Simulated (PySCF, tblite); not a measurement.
# C₃H₆BNO: geometry, infrared bands, NMR shifts and spin-spin couplings

What infrared bands, NMR shifts and spin-spin couplings should C₃H₆BNO (`C[B@-]1(O)CC#[N+]1`) show?

Computed with tblite 0.8.0 and PySCF 2.14.0, with density-fitted response routines of our own, on a single molecule in the gas phase. Atoms are numbered from 0 throughout.

## (1) Starting geometry

12 atoms, charge 0, multiplicity 1; geometry from: force field or distance geometry start.

Bonds of the start (Å): C0–B1 1.60, B1–O2 1.48, B1–C3 1.64, C3–C4 1.44, C4–N5 1.15, N5–B1 1.53, C0–H6 1.11, C0–H7 1.11, C0–H8 1.11, O2–H9 1.00, C3–H10 1.11, C3–H11 1.10.

## (2) Optimising the geometry with GFN2-xTB

Job settings and geometry (Å):

```
{"job": {"kind": "relax", "xc": "GFN2-xTB", "basis": "xTB"}, "charge": 0, "multiplicity": 1}
C     -1.783100    -0.080100    -0.470600
B     -1.156500    -0.178400     1.000800
O     -2.146000     0.024300     2.082300
C      0.210100     0.696000     1.223800
C      0.460700    -0.713900     1.360200
N     -0.389800    -1.481700     1.220300
H     -1.031100    -0.331100    -1.241100
H     -2.640600    -0.774600    -0.551900
H     -2.145500     0.954600    -0.645900
H     -2.430600     0.977800     2.013900
H      0.284000     1.221900     2.200200
H      0.655400     1.125600     0.318800
```

The run is started by

```sh
> OMP_NUM_THREADS=1 python probes_run.py task.json out
```

One launch serves the whole session: the jobs run in the order shown.

The program printed:

```text
step      E/eV     max force
  0    -478.89174    6.942
  1    -479.02605    7.587
  2    -479.54460    2.958
  3    -479.69983    3.046
  4    -479.78946    1.228
  5    -479.86042    1.005
  6    -479.88406    0.750
  7    -479.93857    0.787
  8    -479.97900    1.092
  9    -480.05852    1.461
 10    -480.13678    1.583
 11    -480.37888    1.142
 12    -480.46345    1.248
 13    -480.55610    1.182
 14    -480.66849    2.424
 15    -480.79456    0.910
 16    -480.87760    2.114
 17    -480.96377    1.019
 18    -481.04998    1.181
 19    -481.15861    1.156
 20    -481.23871    1.103
 21    -481.34562    1.132
 22    -481.36013    1.731
 23    -481.42880    0.575
 24    -481.47367    0.641
 25    -481.51671    0.989
 26    -481.54915    0.786
 27    -481.56563    0.825
 28    -481.58265    0.566
 29    -481.59926    0.548
 30    -481.62165    0.499
 31    -481.63231    0.432
 32    -481.64115    0.290
 33    -481.64964    0.280
 34    -481.65689    0.426
 35    -481.66174    0.233
 36    -481.66532    0.184
 37    -481.66901    0.221
 38    -481.67224    0.189
 39    -481.67446    0.154
 40    -481.67598    0.164
 41    -481.67775    0.188
 42    -481.67988    0.249
 43    -481.68196    0.222
 44    -481.68338    0.101
 45    -481.68438    0.099
 46    -481.68555    0.113
 47    -481.68715    0.165
 48    -481.68900    0.161
 49    -481.69057    0.094
 50    -481.69172    0.089
 51    -481.69268    0.145
 52    -481.69374    0.153
 53    -481.69468    0.159
 54    -481.69522    0.072
 55    -481.69550    0.061
 56    -481.69573    0.060
 57    -481.69595    0.031
 58    -481.69609    0.030
 59    -481.69615    0.024
 60    -481.69620    0.020
 61    -481.69625    0.015
 62    -481.69630    0.013
 63    -481.69634    0.015
 64    -481.69638    0.016
 65    -481.69644    0.020
 66    -481.69654    0.026
 67    -481.69668    0.026
 68    -481.69680    0.021
 69    -481.69689    0.027
 70    -481.69697    0.025
 71    -481.69707    0.022
 72    -481.69715    0.016
 73    -481.69721    0.013
 74    -481.69724    0.015
 75    -481.69728    0.017
 76    -481.69735    0.021
 77    -481.69749    0.031
 78    -481.69774    0.044
 79    -481.69816    0.069
 80    -481.69881    0.101
 81    -481.69970    0.128
 82    -481.70067    0.109
 83    -481.70014    0.315
 84    -481.70187    0.149
 85    -481.70238    0.125
 86    -481.70294    0.150
 87    -481.70371    0.060
 88    -481.70454    0.054
 89    -481.70726    0.075
 90    -481.70826    0.113
 91    -481.70850    0.061
 92    -481.70853    0.045
 93    -481.70869    0.098
 94    -481.70877    0.099
 95    -481.70895    0.093
 96    -481.70926    0.084
 97    -481.70966    0.067
 98    -481.71017    0.058
 99    -481.71049    0.042
100    -481.71011    0.122
101    -481.71066    0.041
102    -481.71073    0.040
103    -481.71095    0.096
104    -481.71121    0.033
105    -481.71144    0.023
106    -481.71172    0.113
107    -481.71193    0.022
108    -481.71209    0.040
109    -481.71119    0.188
110    -481.71223    0.018
111    -481.71231    0.015
112    -481.71200    0.109
113    -481.71240    0.007
```

Step by step: (not every step is listed)

```tsv
step	energy from step 0 (eV)	largest force (eV/Å)
0	0.0000	6.9424
1	-0.1343	7.5875
2	-0.6529	2.9579
3	-0.8081	3.0462
4	-0.8977	1.2275
5	-0.9687	1.0047
6	-0.9923	0.7499
7	-1.0468	0.7872
8	-1.0873	1.0924
18	-2.1582	1.1809
28	-2.6909	0.5655
38	-2.7805	0.1889
48	-2.7973	0.1613
58	-2.8043	0.0301
68	-2.8051	0.0207
78	-2.8060	0.0440
88	-2.8128	0.0545
98	-2.8184	0.0577
108	-2.8203	0.0399
109	-2.8194	0.1877
110	-2.8205	0.0181
111	-2.8206	0.0154
112	-2.8203	0.1088
113	-2.8207	0.0071
```

Close pairs (by a distance rule), those that changed most:

```tsv
bond	before (Å)	after (Å)	change (Å)
B1–N5	1.528	3.511	+1.983
B1–C4	1.741	2.530	+0.789
B1–O2	1.480	1.333	-0.147
O2–H9	0.997	0.958	-0.039
B1–C3	1.638	1.611	-0.027
C0–H8	1.110	1.090	-0.021
C3–H10	1.111	1.092	-0.020
C0–H6	1.106	1.087	-0.018
```

The end geometry stands in the next job.

## (3) Vibrational analysis with GFN2-xTB

Job settings and geometry (Å):

```
{"job": {"kind": "ir", "xc": "GFN2-xTB", "basis": "xTB"}, "charge": 0, "multiplicity": 1}
C     -1.965300    -0.051521    -0.395150
B     -1.445112     0.467539     1.013032
O     -2.229608     0.992797     1.953558
C      0.125384     0.418129     1.368582
C      0.712681    -0.852500     1.058453
N      1.162585    -1.874230     0.806247
H     -1.455486    -0.961594    -0.702142
H     -3.036480    -0.245386    -0.412293
H     -1.762114     0.687918    -1.169286
H     -3.169074     1.052215     1.775539
H      0.292905     0.629733     2.426681
H      0.656536     1.177421     0.787690
```

The program printed:

```text
mode    cm-1     km/mol
  1      24.5      2.95
  2      56.8      0.99
  3     123.5      5.17
  4     278.6      1.84
  5     350.0     14.48
  6     373.1      4.43
  7     385.5      1.55
  8     513.0     12.66
  9     638.2    116.43
 10     713.5      3.01
 11     760.0     12.71
 12     877.4    119.07
 13     893.4     14.64
 14     916.5    137.86
 15    1010.8     28.66
 16    1071.2     17.65
 17    1155.4    235.26
 18    1198.2     58.58
 19    1330.1    395.00
 20    1395.6     35.78
 21    1410.9     10.78
 22    1487.0      0.91
 23    1497.0      1.43
 24    2405.7    271.58
 25    2956.7     12.04
 26    2984.3     11.86
 27    3009.7     28.36
 28    3022.9     41.19
 29    3044.8      9.80
 30    3594.6      9.04
```

The strongest bands and the atoms that carry them (share of the mass-weighted mode):

```tsv
cm⁻¹	km/mol	atoms
638	116.4	H9 71 %
877	119.1	H6 24 %, B1 21 %, H8 20 %, C0 15 %
916	137.9	H9 61 %, O2 11 %
1155	235.3	B1 57 %, H9 16 %
1198	58.6	C3 39 %, H10 31 %, H11 20 %
1330	395.0	B1 66 %, O2 22 %
2406	271.6	C4 60 %, N5 39 %
3023	41.2	H7 85 %
```

The optimised geometry no longer has the bonds of the starting formula, so what follows describes that rearranged structure.

## (4) Shielding tensors: PBE0/pcSseg-1

Same as in step 3 but for these lines:

```diff
@@ -1,2 +1,2 @@
-{"job": {"kind": "ir", "xc": "GFN2-xTB", "basis": "xTB"}, "charge": 0, "multiplicity": 1}
+{"job": {"kind": "nmr", "xc": "PBE0", "basis": "pcSseg-1"}, "charge": 0, "multiplicity": 1}
 C     -1.965300    -0.051521    -0.395150
```

Method: GIAO PBE0/pcSseg-1 NMR shielding, non-relativistic, gas phase.

The program printed:

```text
coarse grid: 10216 points
cycle   1  E = -272.3006062859  dE =  7.072e-01  |g| = 7.506e-01  |ddm| = 3.034e+00
cycle   2  E = -272.1069016709  dE =  1.937e-01  |g| = 1.247e+00  |ddm| = 1.466e+00
cycle   3  E = -272.4052131163  dE = -2.983e-01  |g| = 2.336e-01  |ddm| = 9.827e-01
cycle   4  E = -272.4166258094  dE = -1.141e-02  |g| = 6.843e-02  |ddm| = 1.830e-01
cycle   5  E = -272.4174641420  dE = -8.383e-04  |g| = 2.516e-02  |ddm| = 6.162e-02
cycle   6  E = -272.4175943430  dE = -1.302e-04  |g| = 3.143e-03  |ddm| = 1.726e-02
cycle   7  E = -272.4175964774  dE = -2.134e-06  |g| = 8.589e-04  |ddm| = 3.017e-03
final grid: 99264 points
cycle   8  E = -272.4591563304  dE = -2.968e-05  |g| = 8.467e-03  |ddm| = 2.070e-02
cycle   9  E = -272.4591444227  dE =  1.191e-05  |g| = 1.170e-02  |ddm| = 1.305e-02
cycle  10  E = -272.4591718982  dE = -2.748e-05  |g| = 1.314e-03  |ddm| = 7.461e-03
cycle  11  E = -272.4591722247  dE = -3.265e-07  |g| = 1.546e-04  |ddm| = 9.407e-04
cycle  12  E = -272.4591722237  dE =  9.489e-10  |g| = 1.673e-04  |ddm| = 1.917e-04
cycle  13  E = -272.4591722296  dE = -5.831e-09  |g| = 3.463e-05  |ddm| = 1.186e-04
cycle  14  E = -272.4591722298  dE = -2.618e-10  |g| = 4.935e-06  |ddm| = 3.114e-05
converged SCF energy = -272.4591722298

GIAO shielding tensors (ppm)
atom      isotropic    diamagn.    paramagn.     s11        s22        s33       span
  0 C      181.276     256.129     -74.853    168.681    177.878    197.267     28.586
  1 B       51.207     190.216    -139.009      6.108     49.708     97.804     91.696
  2 O      141.087     380.147    -239.061     -9.747    157.639    275.368    285.114
  3 C      177.136     254.920     -77.784    162.006    181.480    187.920     25.914
  4 C       63.275     262.069    -198.794    -54.562    -46.542    290.930    345.492
  5 N      -26.953     341.504    -368.457   -200.011   -186.726    305.879    505.890
  6 H       30.192      33.504      -3.312     25.545     29.748     35.283      9.737
  7 H       31.708      30.307       1.401     27.841     29.422     37.861     10.020
  8 H       31.226      32.203      -0.977     27.499     28.926     37.252      9.753
  9 H       25.672      28.732      -3.059     21.501     22.884     32.633     11.132
 10 H       29.889      28.281       1.609     25.122     28.958     35.588     10.466
 11 H       29.972      31.470      -1.498     26.267     28.093     35.555      9.288
```

Run time: 10 s. Hardware: 1 thread of Arm Neoverse V2, shared host; peak memory 0.6 GiB.

Shifts follow as δ = σ(reference) − σ, with reference shieldings (ppm) from runs at the same level and on the same kind of geometry: ¹H TMS 31.72, ¹³C TMS 186.9, ¹⁵N NH3 267.7, ¹⁷O H2O 336.1, ¹¹B BF3·OEt2 100.1. The references are single molecules in the gas phase, so shifts against H2O, NH3, PH3, H3PO4 or CFCl3 are not on the usual liquid scales and can be off by tens of ppm. Each atom is listed at this fixed geometry, with no averaging over motion; a spectrum would average atoms that exchange fast.

```tsv
atoms	σ (ppm)	δ (ppm)
C4	63.3	123.6
C3	177.1	9.8
C0	181.3	5.6
H9	25.67	6.04
H10	29.89	1.83
H11	29.97	1.75
H6	30.19	1.53
H8	31.23	0.49
H7	31.71	0.01
B1	51.2	48.9
O2	141.1	195.0
N5	-27.0	294.7
```

Charges from the same density, by scheme (e):

```tsv
atoms	Mulliken	IAO	Hirshfeld	ESP fit
C0	-0.55	-0.61	-0.20	-0.81
B1	0.52	0.45	0.25	0.81
O2	-0.36	-0.50	-0.23	-0.70
C3	-0.40	-0.46	-0.12	-0.65
C4	0.01	0.15	0.08	0.48
N5	-0.26	-0.27	-0.25	-0.53
```

Mayer bond orders: C0–B1 1.04, B1–O2 1.37, B1–C3 0.88, C3–C4 1.05, C4–N5 3.04, N5–B1 0.02.


## (5) J couplings: B3LYP/pcJ-1

Same as in step 4 but for these lines:

```diff
@@ -1,2 +1,2 @@
-{"job": {"kind": "nmr", "xc": "PBE0", "basis": "pcSseg-1"}, "charge": 0, "multiplicity": 1}
+{"job": {"kind": "j", "xc": "B3LYP", "basis": "pcJ-1"}, "charge": 0, "multiplicity": 1}
 C     -1.965300    -0.051521    -0.395150
```

Method: B3LYP/pcJ-1 indirect spin-spin coupling, non-relativistic, gas phase.

The program printed:

```text
coarse grid: 10216 points
cycle   1  E = -272.6392756602  dE =  6.611e-01  |g| = 8.417e-01  |ddm| = 2.851e+00
cycle   2  E = -272.3550458146  dE =  2.842e-01  |g| = 1.474e+00  |ddm| = 1.698e+00
cycle   3  E = -272.7632825774  dE = -4.082e-01  |g| = 2.815e-01  |ddm| = 1.178e+00
cycle   4  E = -272.7793317285  dE = -1.605e-02  |g| = 9.317e-02  |ddm| = 2.206e-01
cycle   5  E = -272.7807965704  dE = -1.465e-03  |g| = 4.070e-02  |ddm| = 8.487e-02
cycle   6  E = -272.7811234025  dE = -3.268e-04  |g| = 4.153e-03  |ddm| = 2.590e-02
cycle   7  E = -272.7811269414  dE = -3.539e-06  |g| = 1.307e-03  |ddm| = 4.096e-03
final grid: 99264 points
cycle   8  E = -272.8343588551  dE = -1.241e-04  |g| = 6.317e-03  |ddm| = 1.611e-02
cycle   9  E = -272.8343555865  dE =  3.269e-06  |g| = 7.105e-03  |ddm| = 8.618e-03
cycle  10  E = -272.8343673824  dE = -1.180e-05  |g| = 8.487e-04  |ddm| = 4.846e-03
cycle  11  E = -272.8343674139  dE = -3.152e-08  |g| = 7.414e-04  |ddm| = 9.059e-04
cycle  12  E = -272.8343675066  dE = -9.269e-08  |g| = 1.718e-04  |ddm| = 4.808e-04
cycle  13  E = -272.8343675125  dE = -5.921e-09  |g| = 2.928e-05  |ddm| = 1.227e-04
cycle  14  E = -272.8343675127  dE = -1.490e-10  |g| = 1.093e-05  |ddm| = 2.383e-05
converged SCF energy = -272.8343675127

Indirect spin-spin couplings (Hz)
  i      j    bonds     total        FC       PSO       DSO        SD
  0 C    1 B    1     58.257    59.296    -1.710     0.253     0.418
  0 C    2 O    2      2.891     1.964     0.904     0.023         -
  0 C    3 C    2     10.048    10.240    -0.203     0.012         -
  0 C    4 C    3      0.364     0.365    -0.039     0.038         -
  0 C    5 N    2     -0.022    -0.045     0.007     0.010     0.005
  0 C    6 H    1    129.190   127.067     1.538     0.586         -
  0 C    7 H    1    123.706   121.356     1.776     0.574         -
  0 C    8 H    1    119.970   117.526     1.869     0.574         -
  0 C    9 H    3      3.036     3.218    -0.164    -0.018         -
  0 C   10 H    3      3.407     3.427     0.338    -0.358         -
  0 C   11 H    3     -0.301    -0.299     0.053    -0.054         -
  1 B    2 O    1     -9.021   -15.800     7.168    -0.101    -0.289
  1 B    3 C    1     55.980    56.463    -1.289     0.296     0.510
  1 B    4 C    2     -2.687    -2.619    -0.069     0.090    -0.090
  1 B    5 N    1     -0.890    -0.752    -0.061     0.026    -0.103
  1 B    6 H    2     -5.197    -5.068    -0.189    -0.046     0.106
  1 B    7 H    2     -5.464    -5.236    -0.129    -0.148     0.050
  1 B    8 H    2     -4.248    -4.399     0.015    -0.043     0.179
  1 B    9 H    2     -1.580     0.194    -0.405    -1.226    -0.143
  1 B   10 H    2     -7.930    -7.816    -0.097    -0.070     0.053
  1 B   11 H    2     -6.639    -6.813    -0.007     0.026     0.155
  2 O    3 C    2    -16.689   -17.042     0.360    -0.007         -
  2 O    4 C    3     -2.956    -2.923    -0.050     0.017         -
  2 O    5 N    2      0.125     0.124     0.003    -0.015     0.012
  2 O    6 H    3     -2.036    -2.168    -0.092     0.223         -
  2 O    7 H    3     -1.552    -1.783     0.179     0.051         -
  2 O    8 H    3     -1.060    -1.130    -0.094     0.164         -
  2 O    9 H    1    -88.140   -76.873   -10.976    -0.291         -
  2 O   10 H    3     -3.173    -3.320     0.220    -0.073         -
  2 O   11 H    3     -0.714    -0.822    -0.022     0.131         -
  3 C    4 C    1     63.894    65.603    -1.944     0.235         -
  3 C    5 N    2      3.151     2.727     0.479     0.073    -0.128
  3 C    6 H    3      0.697     0.716    -0.064     0.045         -
  3 C    7 H    3      4.976     5.001     0.298    -0.323         -
  3 C    8 H    3     -0.544    -0.533     0.037    -0.049         -
  3 C    9 H    3     11.527    11.621     0.553    -0.647         -
  3 C   10 H    1    134.403   132.443     1.135     0.825         -
  3 C   11 H    1    127.765   125.571     1.374     0.821         -
  4 C    5 N    1    -21.755   -15.570     0.055    -0.003    -6.236
  4 C    6 H    4      0.536     0.506    -0.340     0.369         -
  4 C    8 H    4      0.527     0.510     0.062    -0.044         -
  4 C    9 H    4      0.666     0.666     0.355    -0.355         -
  4 C   10 H    2     -9.973    -9.914    -0.016    -0.043         -
  4 C   11 H    2    -13.555   -13.486    -0.041    -0.028         -
  5 N    6 H    3     -0.012    -0.086     0.176    -0.057    -0.044
  5 N    7 H    3     -0.000    -0.021    -0.054     0.090    -0.015
  5 N    8 H    3      0.021    -0.009    -0.042     0.079    -0.007
  5 N    9 H    3     -0.086    -0.094    -0.133     0.137     0.004
  5 N   10 H    3     -1.545    -1.461    -0.349     0.213     0.053
  5 N   11 H    3     -1.696    -1.589    -0.360     0.213     0.041
  6 H    7 H    2    -13.583   -13.727     2.778    -2.634         -
  6 H    8 H    2    -19.419   -19.594     2.659    -2.483         -
  6 H    9 H    4     -0.901    -0.737     1.383    -1.548         -
  6 H   11 H    4      0.324     0.389     0.395    -0.460         -
  7 H    8 H    2    -16.659   -16.837     2.793    -2.616         -
  7 H    9 H    4     -0.502    -0.436    -1.526     1.460         -
  7 H   10 H    4      2.342     2.425     1.410    -1.493         -
  8 H    9 H    4     -0.928    -0.770     0.650    -0.807         -
  8 H   10 H    4     -0.178    -0.115     1.356    -1.420         -
  8 H   11 H    4      1.333     1.339    -0.429     0.422         -
  9 H   11 H    4     -1.046    -0.882     2.020    -2.184         -
 10 H   11 H    2    -18.628   -18.810     2.445    -2.263         -
```

It took 29 s on 1 thread of Arm Neoverse V2, shared host; peak memory 0.86 GiB.

A choice of the couplings up to four bonds, sorted by the number of bonds; isotopes 11B, 13C, 1H, 15N, 17O:

```tsv
pair	bonds	J (Hz)	Fermi contact (Hz)	dihedral (°)
C3–H10	1	134.4	132.4	–
C0–H6	1	129.2	127.1	–
C3–H11	1	127.8	125.6	–
C0–H7	1	123.7	121.4	–
C0–H8	1	120.0	117.5	–
O2–H9	1	-88.1	-76.9	–
C3–C4	1	63.9	65.6	–
C0–B1	1	58.3	59.3	–
B1–C3	1	56.0	56.5	–
H6–H8	2	-19.4	-19.6	–
H10–H11	2	-18.6	-18.8	–
O2–C3	2	-16.7	-17.0	–
H7–H8	2	-16.7	-16.8	–
H6–H7	2	-13.6	-13.7	–
C4–H11	2	-13.6	-13.5	–
C0–C3	2	10.0	10.2	–
C4–H10	2	-10.0	-9.9	–
B1–H10	2	-7.9	-7.8	–
C3–H9	3	11.5	11.6	179
C3–H7	3	5.0	5.0	163
C0–H10	3	3.4	3.4	-169
O2–H10	3	-3.2	-3.3	12
C0–H9	3	3.0	3.2	1
O2–C4	3	-3.0	-2.9	–
O2–H6	3	-2.0	-2.2	-141
N5–H11	3	-1.7	-1.6	–
O2–H7	3	-1.6	-1.8	-19
H7–H10	4	2.3	2.4	–
H8–H11	4	1.3	1.3	–
H9–H11	4	-1.0	-0.9	–
```

The spin-dipole term was solved for some atoms only; pairs without it lack that part.

The response was solved for the nuclei of B, C, H, N alone, so couplings that need other nuclei can be missing.

Quadrupole couplings from the field gradients of the same density:

```tsv
atom	isotope	eQq/h (MHz)	η
O2	17O	-7.983	0.24
N5	14N	-4.496	0.07
B1	11B	4.031	0.27
```

## (6) What came out

| quantity | value |
| --- | --- |
| strongest single infrared mode (GFN2-xTB) | 1330 cm⁻¹, 395 km/mol |
| zero-point energy (GFN2-xTB) | 56.4 kcal/mol |
| ¹³C shifts against TMS (PBE0/pcSseg-1) | 123.6, 9.8, 5.6 ppm |
| ¹H shifts against TMS (PBE0/pcSseg-1) | 6.04, 1.83, 1.75, 1.53, 0.49, 0.01 ppm |
| ¹¹B shifts against BF3·OEt2 (PBE0/pcSseg-1) | 48.9 ppm |
| ¹⁷O shifts against H2O (PBE0/pcSseg-1) | 195.0 ppm |
| ¹⁵N shifts against NH3 (PBE0/pcSseg-1) | 294.7 ppm |
| largest coupling of the table (B3LYP/pcJ-1) | ¹J(C,H) C3–H10, 134.4 Hz |

What this shows: Over 113 steps the energy fell by 2.821 eV; of the close pairs, B1–N5 changed most, 1.528 to 3.511 Å. No mode is imaginary among the 30: a minimum at this level. The strongest single mode, at 1330 cm⁻¹, moves mainly B1. GFN2-xTB is a fitted tight-binding method: band positions and strengths are rough. Its intensities can rank the bands wrongly. The structure rearranged or came apart on optimisation; the results belong to the end geometry, not to the formula as drawn. Shifts at one fixed geometry are not the observed spectrum, which averages over the motion. At PBE0/pcSseg-1: The widest tensor belongs to N5: span 506 ppm, with a paramagnetic part of -368 ppm. Of the pairs tabulated at B3LYP/pcJ-1, C3–H10 couples most strongly (134.4 Hz; Fermi contact 132.4 Hz).
